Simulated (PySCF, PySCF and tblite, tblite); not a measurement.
# C₅H₇NO₃S: conformers and averaged spectra

Which conformers does C₅H₇NO₃S (`C=CO[C@@H](C#N)C[SH](=O)=O`) populate, and what do their averaged NMR parameters look like?

Computed with tblite 0.8.0 (tight binding) and PySCF 2.14.0 (DFT, with response routines of our own); each step states its level. Atoms count from 0 throughout.

## 1. The molecule as given

17 atoms, charge 0, multiplicity 1; geometry from: MMFF94s geometry.

Bonds of the start (Å): C0–C1 1.35, C0–H10 1.09, C0–H11 1.08, C1–H12 1.07, C1–O2 1.35, C3–C4 1.47, C3–C6 1.51, C3–H13 1.11, C4–N5 1.16, C6–H14 1.09, C6–H15 1.10, C6–S7 1.76, O2–C3 1.44, S7–H16 1.35, S7–O8 1.45, S7–O9 1.45.

## 2. GFN2-xTB relaxation, conformer 1

Job settings and geometry (Å):

```
{"job": {"xc": "GFN2-xTB", "basis": "xTB", "kind": "relax"}, "charge": 0, "multiplicity": 1}
C      2.453100    -0.966300     0.473500
C      1.723800    -0.970400    -0.664900
O      0.614800    -0.275200    -0.976100
C      0.039500     0.643700    -0.021400
C      0.761800     1.920800     0.001400
N      1.304000     2.946300     0.007900
C     -1.392100     0.887500    -0.445600
S     -2.302800    -0.610700    -0.249800
O     -3.560000    -0.467200    -0.958900
O     -2.277500    -0.986000     1.151500
H      2.213200    -0.353500     1.336700
H      3.323100    -1.596700     0.557700
H      2.009300    -1.601900    -1.484600
H      0.056800     0.187100     0.984800
H     -1.466200     1.176200    -1.496000
H     -1.890800     1.648200     0.180100
H     -1.617000    -1.569900    -0.912900
```

Launch:

```sh
OMP_NUM_THREADS=1 python ens_run.py task.json out
```

One launch serves the whole session.

Log:

```text
step      E/eV     max force
  0    -884.74654    2.386
  1    -884.69833    7.129
  2    -884.82300    2.344
  3    -884.84441    1.933
  4    -884.87976    0.280
  5    -884.88394    0.255
  6    -884.89062    0.225
  7    -884.89418    0.110
  8    -884.89628    0.104
  9    -884.89807    0.129
 10    -884.89963    0.132
 11    -884.90143    0.106
 12    -884.90347    0.129
 13    -884.90553    0.128
 14    -884.90734    0.146
 15    -884.90911    0.107
 16    -884.91151    0.130
 17    -884.91447    0.124
 18    -884.91712    0.127
 19    -884.91920    0.121
 20    -884.92113    0.106
 21    -884.92306    0.106
 22    -884.92467    0.086
 23    -884.92581    0.077
 24    -884.92670    0.069
 25    -884.92758    0.074
 26    -884.92841    0.067
 27    -884.92913    0.083
 28    -884.92980    0.087
 29    -884.93053    0.077
 30    -884.93124    0.059
 31    -884.93183    0.056
 32    -884.93233    0.056
 33    -884.93284    0.056
 34    -884.93334    0.059
 35    -884.93374    0.044
 36    -884.93402    0.037
 37    -884.93402    0.037
 38    -884.93415    0.046
 39    -884.93423    0.286
 40    -884.93466    0.089
 41    -884.93480    0.044
 42    -884.93511    0.035
 43    -884.93572    0.102
 44    -884.93620    0.089
 45    -884.93659    0.061
 46    -884.93694    0.057
 47    -884.93732    0.070
 48    -884.93767    0.063
 49    -884.93801    0.047
 50    -884.93839    0.046
 51    -884.93883    0.062
 52    -884.93930    0.063
 53    -884.93977    0.055
 54    -884.94015    0.049
 55    -884.94053    0.067
 56    -884.94094    0.063
 57    -884.94140    0.054
 58    -884.94186    0.052
 59    -884.94224    0.051
 60    -884.94252    0.054
 61    -884.94278    0.042
 62    -884.94306    0.046
 63    -884.94334    0.039
 64    -884.94357    0.043
 65    -884.94378    0.039
 66    -884.94402    0.045
 67    -884.94431    0.053
 68    -884.94462    0.040
 69    -884.94493    0.053
 70    -884.94527    0.054
 71    -884.94577    0.062
 72    -884.94637    0.076
 73    -884.94705    0.068
 74    -884.94763    0.067
 75    -884.94808    0.048
 76    -884.94837    0.040
 77    -884.94851    0.049
 78    -884.94860    0.028
 79    -884.94867    0.020
 80    -884.94878    0.022
 81    -884.94885    0.021
 82    -884.94891    0.024
 83    -884.94897    0.023
 84    -884.94905    0.022
 85    -884.94912    0.019
 86    -884.94918    0.015
 87    -884.94922    0.015
 88    -884.94926    0.016
 89    -884.94930    0.017
 90    -884.94935    0.016
 91    -884.94940    0.018
 92    -884.94945    0.018
 93    -884.94952    0.021
 94    -884.94960    0.026
 95    -884.94969    0.025
 96    -884.94976    0.020
 97    -884.94984    0.023
 98    -884.94994    0.029
 99    -884.95007    0.033
100    -884.95020    0.027
101    -884.95031    0.021
102    -884.95039    0.020
103    -884.95045    0.021
104    -884.95051    0.038
105    -884.95052    0.067
106    -884.95055    0.007
107    -884.95056    0.007
108    -884.95057    0.007
109    -884.95058    0.008
110    -884.95059    0.008
111    -884.95060    0.009
112    -884.95060    0.010
113    -884.95061    0.009
114    -884.95063    0.009
115    -884.95064    0.009
116    -884.95066    0.008
117    -884.95067    0.007
118    -884.95068    0.009
119    -884.95069    0.009
120    -884.95070    0.011
121    -884.95071    0.007
122    -884.95072    0.007
123    -884.95072    0.007
124    -884.95073    0.010
125    -884.95075    0.013
126    -884.95077    0.013
127    -884.95078    0.009
128    -884.95079    0.006
129    -884.95079    0.008
130    -884.95080    0.008
131    -884.95081    0.007
132    -884.95081    0.004
133    -884.95081    0.006
134    -884.95082    0.008
135    -884.95082    0.008
136    -884.95084    0.008
137    -884.95085    0.007
138    -884.95086    0.007
139    -884.95087    0.007
140    -884.95088    0.007
141    -884.95089    0.008
142    -884.95090    0.005
143    -884.95090    0.005
144    -884.95091    0.005
145    -884.95091    0.005
146    -884.95092    0.004
```

Gain 0.204 eV; displacement 0.27 Å root mean square.

**GFN2-xTB relaxation, conformer 2**

Job settings and geometry (Å):

```
{"job": {"xc": "GFN2-xTB", "basis": "xTB", "kind": "relax"}, "charge": 0, "multiplicity": 1}
C     -2.527600     1.261500    -0.558300
C     -1.897800     0.221100    -0.052300
O     -0.678600    -0.198300    -0.535400
C      0.132100    -0.886000     0.412000
C     -0.129600    -2.345900     0.376300
N     -0.323900    -3.489600     0.338100
C      1.574500    -0.630000     0.028300
S      1.930100     1.086900     0.280600
O      3.187800     1.375900    -0.375000
O      1.710900     1.379500     1.683800
H     -2.125300     1.830700    -1.385700
H     -3.506200     1.567200    -0.167100
H     -2.310900    -0.374300     0.775700
H     -0.055800    -0.521100     1.432700
H      1.756900    -0.837400    -1.024400
H      2.280000    -1.200600     0.655000
H      0.976400     1.772400    -0.399900
```

Log:

```text
step      E/eV     max force
  0    -884.66789    2.440
  1    -884.61807    6.868
  2    -884.74329    1.088
  3    -884.76104    0.551
  4    -884.77093    0.311
  5    -884.77668    0.246
  6    -884.78181    0.239
  7    -884.78588    0.126
  8    -884.78851    0.160
  9    -884.79111    0.183
 10    -884.79389    0.165
 11    -884.79710    0.155
 12    -884.80029    0.180
 13    -884.80316    0.245
 14    -884.80600    0.177
 15    -884.80948    0.147
 16    -884.81337    0.159
 17    -884.81644    0.160
 18    -884.81906    0.124
 19    -884.82138    0.120
 20    -884.82339    0.106
 21    -884.82492    0.087
 22    -884.82615    0.101
 23    -884.82741    0.100
 24    -884.82878    0.101
 25    -884.83000    0.083
 26    -884.83104    0.086
 27    -884.83217    0.097
 28    -884.83351    0.101
 29    -884.83488    0.086
 30    -884.83607    0.098
 31    -884.83718    0.101
 32    -884.83845    0.098
 33    -884.83982    0.094
 34    -884.84092    0.079
 35    -884.84167    0.072
 36    -884.84235    0.091
 37    -884.84321    0.091
 38    -884.84414    0.173
 39    -884.84487    0.093
 40    -884.84562    0.067
 41    -884.84649    0.098
 42    -884.84764    0.102
 43    -884.84881    0.086
 44    -884.84968    0.062
 45    -884.85027    0.061
 46    -884.85089    0.073
 47    -884.85163    0.068
 48    -884.85238    0.094
 49    -884.85305    0.096
 50    -884.85373    0.084
 51    -884.85451    0.094
 52    -884.85522    0.078
 53    -884.85580    0.082
 54    -884.85627    0.054
 55    -884.85673    0.066
 56    -884.85714    0.062
 57    -884.85743    0.033
 58    -884.85743    0.033
 59    -884.85748    0.039
 60    -884.85754    0.097
 61    -884.85759    0.065
 62    -884.85765    0.033
 63    -884.85770    0.013
 64    -884.85776    0.025
 65    -884.85779    0.019
 66    -884.85783    0.015
 67    -884.85789    0.030
 68    -884.85797    0.040
 69    -884.85805    0.034
 70    -884.85813    0.028
 71    -884.85821    0.030
 72    -884.85834    0.049
 73    -884.85854    0.063
 74    -884.85876    0.051
 75    -884.85892    0.032
 76    -884.85904    0.028
 77    -884.85916    0.029
 78    -884.85926    0.028
 79    -884.85934    0.017
 80    -884.85941    0.021
 81    -884.85947    0.023
 82    -884.85953    0.021
 83    -884.85958    0.016
 84    -884.85963    0.016
 85    -884.85968    0.024
 86    -884.85976    0.024
 87    -884.85984    0.024
 88    -884.85992    0.019
 89    -884.85998    0.022
 90    -884.86003    0.023
 91    -884.86008    0.021
 92    -884.86015    0.025
 93    -884.86023    0.024
 94    -884.86031    0.030
 95    -884.86038    0.026
 96    -884.86045    0.026
 97    -884.86054    0.031
 98    -884.86065    0.031
 99    -884.86079    0.036
100    -884.86094    0.034
101    -884.86111    0.030
102    -884.86128    0.040
103    -884.86144    0.042
104    -884.86155    0.051
105    -884.86174    0.048
106    -884.86198    0.045
107    -884.86221    0.044
108    -884.86242    0.040
109    -884.86261    0.037
110    -884.86277    0.035
111    -884.86294    0.045
112    -884.86311    0.048
113    -884.86331    0.035
114    -884.86351    0.033
115    -884.86370    0.042
116    -884.86403    0.047
117    -884.86422    0.043
118    -884.86419    0.065
119    -884.86440    0.021
120    -884.86444    0.017
121    -884.86455    0.020
122    -884.86462    0.049
123    -884.86469    0.044
124    -884.86476    0.033
125    -884.86487    0.025
126    -884.86502    0.023
127    -884.86517    0.023
128    -884.86523    0.016
129    -884.86523    0.028
130    -884.86528    0.012
131    -884.86530    0.010
132    -884.86532    0.008
133    -884.86533    0.010
134    -884.86535    0.008
135    -884.86536    0.008
136    -884.86538    0.009
137    -884.86539    0.012
138    -884.86541    0.012
139    -884.86542    0.009
140    -884.86544    0.009
141    -884.86546    0.010
142    -884.86547    0.010
143    -884.86548    0.007
144    -884.86550    0.008
145    -884.86551    0.008
146    -884.86552    0.009
147    -884.86554    0.009
148    -884.86556    0.010
149    -884.86558    0.011
150    -884.86561    0.012
151    -884.86564    0.014
152    -884.86567    0.014
153    -884.86570    0.013
154    -884.86573    0.011
155    -884.86574    0.011
156    -884.86576    0.011
157    -884.86577    0.013
158    -884.86579    0.013
159    -884.86582    0.016
160    -884.86586    0.020
161    -884.86590    0.018
162    -884.86598    0.021
163    -884.86608    0.023
164    -884.86619    0.021
165    -884.86627    0.021
166    -884.86634    0.025
167    -884.86634    0.037
168    -884.86646    0.026
169    -884.86657    0.032
170    -884.86673    0.040
171    -884.86690    0.038
172    -884.86704    0.041
173    -884.86715    0.021
174    -884.86718    0.050
175    -884.86729    0.015
176    -884.86734    0.016
177    -884.86745    0.020
178    -884.86749    0.021
179    -884.86753    0.015
180    -884.86757    0.015
181    -884.86760    0.011
182    -884.86761    0.011
183    -884.86762    0.007
184    -884.86763    0.009
185    -884.86764    0.036
186    -884.86764    0.014
187    -884.86765    0.009
188    -884.86765    0.005
189    -884.86766    0.005
190    -884.86766    0.008
191    -884.86767    0.006
192    -884.86767    0.005
193    -884.86768    0.006
194    -884.86768    0.008
195    -884.86769    0.012
196    -884.86771    0.012
197    -884.86772    0.008
198    -884.86774    0.007
199    -884.86775    0.007
200    -884.86776    0.008
201    -884.86776    0.007
202    -884.86777    0.005
203    -884.86777    0.004
204    -884.86778    0.005
205    -884.86778    0.005
206    -884.86778    0.003
```

Relaxing gained 0.200 eV and moved the atoms by 0.45 Å on average (rms).

## 3. Shieldings, conformer 1: PBE0/pcSseg-1

Job settings and geometry (Å):

```
{"job": {"xc": "PBE0", "basis": "pcSseg-1", "kind": "nmr", "pop": true}, "charge": 0, "multiplicity": 1}
C      2.436765    -0.817769     0.490168
C      1.629443    -1.035592    -0.531085
O      0.498213    -0.354829    -0.879666
C      0.016294     0.635339     0.011540
C      0.843263     1.834437     0.005868
N      1.488990     2.775865    -0.017345
C     -1.400069     0.942367    -0.441698
S     -2.267839    -0.652895    -0.344418
O     -3.653691    -0.470894    -0.642416
O     -1.892026    -1.311139     0.868597
H      2.301055    -0.022207     1.201089
H      3.292759    -1.448310     0.635990
H      1.791995    -1.826963    -1.248843
H     -0.019140     0.227871     1.036235
H     -1.438654     1.273983    -1.475441
H     -1.908164     1.647226     0.210832
H     -1.726193    -1.384460    -1.396071
```

Log:

```text
coarse grid: 15720 points
cycle   1  E = -872.0675685463  dE =  2.367e+00  |g| = 1.285e+00  |ddm| = 4.078e+00
cycle   2  E = -871.1008966139  dE =  9.667e-01  |g| = 2.571e+00  |ddm| = 3.585e+00
cycle   3  E = -872.3691962588  dE = -1.268e+00  |g| = 2.671e-01  |ddm| = 2.714e+00
cycle   4  E = -872.3788974841  dE = -9.701e-03  |g| = 1.686e-01  |ddm| = 3.088e-01
cycle   5  E = -872.3839109254  dE = -5.013e-03  |g| = 6.181e-02  |ddm| = 1.451e-01
cycle   6  E = -872.3846967949  dE = -7.859e-04  |g| = 1.176e-02  |ddm| = 4.774e-02
cycle   7  E = -872.3847207725  dE = -2.398e-05  |g| = 3.879e-03  |ddm| = 9.152e-03
cycle   8  E = -872.3847234848  dE = -2.712e-06  |g| = 1.173e-03  |ddm| = 3.413e-03
final grid: 150008 points
cycle   9  E = -872.4782126425  dE = -3.513e-05  |g| = 1.434e-02  |ddm| = 4.105e-02
cycle  10  E = -872.4781560825  dE =  5.656e-05  |g| = 2.249e-02  |ddm| = 2.787e-02
cycle  11  E = -872.4782510603  dE = -9.498e-05  |g| = 2.296e-03  |ddm| = 1.763e-02
cycle  12  E = -872.4782521791  dE = -1.119e-06  |g| = 3.191e-04  |ddm| = 2.066e-03
cycle  13  E = -872.4782521947  dE = -1.560e-08  |g| = 1.924e-04  |ddm| = 3.550e-04
cycle  14  E = -872.4782522029  dE = -8.142e-09  |g| = 5.764e-05  |ddm| = 1.670e-04
cycle  15  E = -872.4782522034  dE = -5.157e-10  |g| = 2.664e-05  |ddm| = 5.472e-05
converged SCF energy = -872.4782522034

GIAO shielding tensors (ppm)
atom      isotropic    diamagn.    paramagn.     s11        s22        s33       span
  0 C       91.132     258.918    -167.787     -6.307    104.864    174.839    181.146
  1 C       30.967     250.293    -219.326    -75.025     64.638    103.290    178.315
  2 O      202.985     401.896    -198.912    115.238    232.638    261.078    145.841
  3 C      126.053     251.190    -125.138    108.006    115.224    154.928     46.922
  4 C       67.820     262.179    -194.360    -47.225    -45.972    296.655    343.880
  5 N      -51.871     340.441    -392.312   -220.788   -201.941    267.115    487.904
  6 C      126.382     257.091    -130.709    102.774    114.834    161.540     58.766
  7 S      226.632    1048.923    -822.291     47.876    215.398    416.622    368.746
  8 O      124.106     391.891    -267.785     72.501     86.533    213.284    140.783
  9 O      130.484     403.142    -272.658     82.704    101.580    207.170    124.466
 10 H       27.087      33.545      -6.458     24.314     25.449     31.500      7.186
 11 H       26.971      28.698      -1.726     25.551     25.725     29.639      4.088
 12 H       25.114      29.982      -4.868     21.526     26.274     27.544      6.018
 13 H       26.841      33.865      -7.024     23.771     27.425     29.327      5.557
 14 H       28.471      31.072      -2.601     25.371     28.519     31.523      6.152
 15 H       28.770      30.204      -1.434     25.565     28.053     32.692      7.127
 16 H       20.287      27.082      -6.795     14.836     19.823     26.203     11.367
```

Run time: 39 s. Hardware: 1 thread of Arm Neoverse V2, shared host; peak memory 0.97 GiB.

This run: HOMO -7.80 eV, LUMO -0.57 eV; dipole 2.13 D.

The fields below are evaluated on a grid from the run's orbitals.

Frontier orbitals at PBE0/pcSseg-1, with the share of their density that lies nearest to each atom:

```
orbital  energy (eV)                     lies on
   HOMO        -7.80   C0 38 %; C1 24 %; O2 21 %
   LUMO        -0.57  N5 24 %; C4 20 %; H16 14 %
```

ELF in a plane through or near 7 of the atoms.

Ten even steps from '0' (0.00) to '9' (0.99):
```
0000000000000000000000000000
0000000000000000000000000000
0000000002553100000000000000
0000000037887410000000000000
0000000047876531000000000000
0000000035788751024200000000
0000000003652450199940000000
0000000000367964599930000000
0000001452025248636400000000
0000013675104426688314640000
0000367526513531386457872000
0001999728843520216271482000
0001999747751100252378872000
0000486102420000044225640000
0000000000100000000000100000
0000000000000000000000000000
0000000000000000000000000000
0000000000000000000000000000
0000000000000000000000000000
0000000000000000000000000000
```
The map spans 12.4 Å across and 11.0 Å up, centred on the molecule. Atoms in the plane (x, y in Å): C0 (-2.6, -0.5), C3 (0.0, 0.6), C4 (-0.6, 1.9), C6 (1.5, 0.8), S7 (2.2, -0.9), O8 (3.6, -0.9), H11 (-3.5, -1.0).

On the surface of density 0.002 e/bohr³ the electrostatic potential runs from -1.40 V near O8 to 1.89 V near H14.

## 4. Shieldings, conformer 2: PBE0/pcSseg-1

Job settings and geometry (Å):

```
{"job": {"xc": "PBE0", "basis": "pcSseg-1", "kind": "nmr", "pop": false}, "charge": 0, "multiplicity": 1}
C     -2.573498     1.155000    -0.538334
C     -1.679597     0.494292     0.172990
O     -0.620348    -0.134723    -0.425176
C      0.170037    -0.992343     0.370903
C     -0.175527    -2.386610     0.120301
N     -0.462127    -3.469859    -0.098106
C      1.621812    -0.705331     0.019650
S      1.791416     1.083377     0.304113
O      3.159806     1.471117     0.168261
O      1.081002     1.429855     1.497084
H     -2.516897     1.195059    -1.610846
H     -3.379390     1.673524    -0.057003
H     -1.711016     0.440912     1.254675
H      0.016008    -0.776924     1.440987
H      1.835777    -0.890878    -1.029020
H      2.328485    -1.227315     0.658955
H      1.107059     1.652877    -0.764819
```

Log:

```text
coarse grid: 15720 points
cycle   1  E = -872.0598715405  dE =  2.370e+00  |g| = 1.296e+00  |ddm| = 4.092e+00
cycle   2  E = -871.0831115593  dE =  9.768e-01  |g| = 2.585e+00  |ddm| = 3.683e+00
cycle   3  E = -872.3657373860  dE = -1.283e+00  |g| = 2.744e-01  |ddm| = 2.802e+00
cycle   4  E = -872.3762893827  dE = -1.055e-02  |g| = 1.699e-01  |ddm| = 3.176e-01
cycle   5  E = -872.3813877726  dE = -5.098e-03  |g| = 6.191e-02  |ddm| = 1.467e-01
cycle   6  E = -872.3821788562  dE = -7.911e-04  |g| = 1.184e-02  |ddm| = 4.882e-02
cycle   7  E = -872.3822036404  dE = -2.478e-05  |g| = 3.646e-03  |ddm| = 9.428e-03
cycle   8  E = -872.3822060535  dE = -2.413e-06  |g| = 1.057e-03  |ddm| = 3.122e-03
final grid: 150008 points
cycle   9  E = -872.4753004552  dE = -2.958e-05  |g| = 1.407e-02  |ddm| = 3.475e-02
cycle  10  E = -872.4752505710  dE =  4.988e-05  |g| = 2.159e-02  |ddm| = 2.690e-02
cycle  11  E = -872.4753374293  dE = -8.686e-05  |g| = 2.310e-03  |ddm| = 1.692e-02
cycle  12  E = -872.4753385204  dE = -1.091e-06  |g| = 3.316e-04  |ddm| = 1.992e-03
cycle  13  E = -872.4753385356  dE = -1.517e-08  |g| = 2.006e-04  |ddm| = 3.755e-04
cycle  14  E = -872.4753385433  dE = -7.753e-09  |g| = 5.412e-05  |ddm| = 1.784e-04
cycle  15  E = -872.4753385438  dE = -4.754e-10  |g| = 2.329e-05  |ddm| = 5.666e-05
converged SCF energy = -872.4753385438

GIAO shielding tensors (ppm)
atom      isotropic    diamagn.    paramagn.     s11        s22        s33       span
  0 C       87.516     254.928    -167.412    -15.860    112.410    165.998    181.859
  1 C       26.242     255.809    -229.567    -76.424     71.538     83.613    160.037
  2 O      209.030     402.550    -193.520    135.229    241.856    250.004    114.774
  3 C      118.926     246.900    -127.974     95.503    103.875    157.400     61.897
  4 C       67.095     260.268    -193.173    -48.097    -47.402    296.785    344.882
  5 N      -48.739     339.825    -388.564   -212.602   -202.585    268.970    481.572
  6 C      124.924     259.156    -134.232     97.882    115.557    161.333     63.451
  7 S      225.807    1049.832    -824.025     49.659    216.712    411.051    361.391
  8 O      128.843     392.582    -263.738     71.216     94.469    220.844    149.628
  9 O      134.039     402.892    -268.853     87.776    104.269    210.071    122.295
 10 H       26.772      31.753      -4.981     23.758     25.145     31.413      7.655
 11 H       27.067      28.692      -1.625     24.668     25.945     30.588      5.920
 12 H       25.395      31.778      -6.383     23.279     23.809     29.097      5.818
 13 H       26.983      31.418      -4.434     24.246     27.918     28.786      4.540
 14 H       28.483      31.843      -3.361     25.490     28.634     31.324      5.835
 15 H       28.837      29.745      -0.908     25.878     27.852     32.782      6.903
 16 H       20.445      28.467      -8.022     15.044     20.124     26.167     11.123
```

Run time: 31 s. Hardware: 1 thread of Arm Neoverse V2, shared host; peak memory 0.98 GiB.

In short: HOMO -7.60 eV, LUMO -0.58 eV; dipole 1.31 D.

(Part 1 of 2 ends here.)
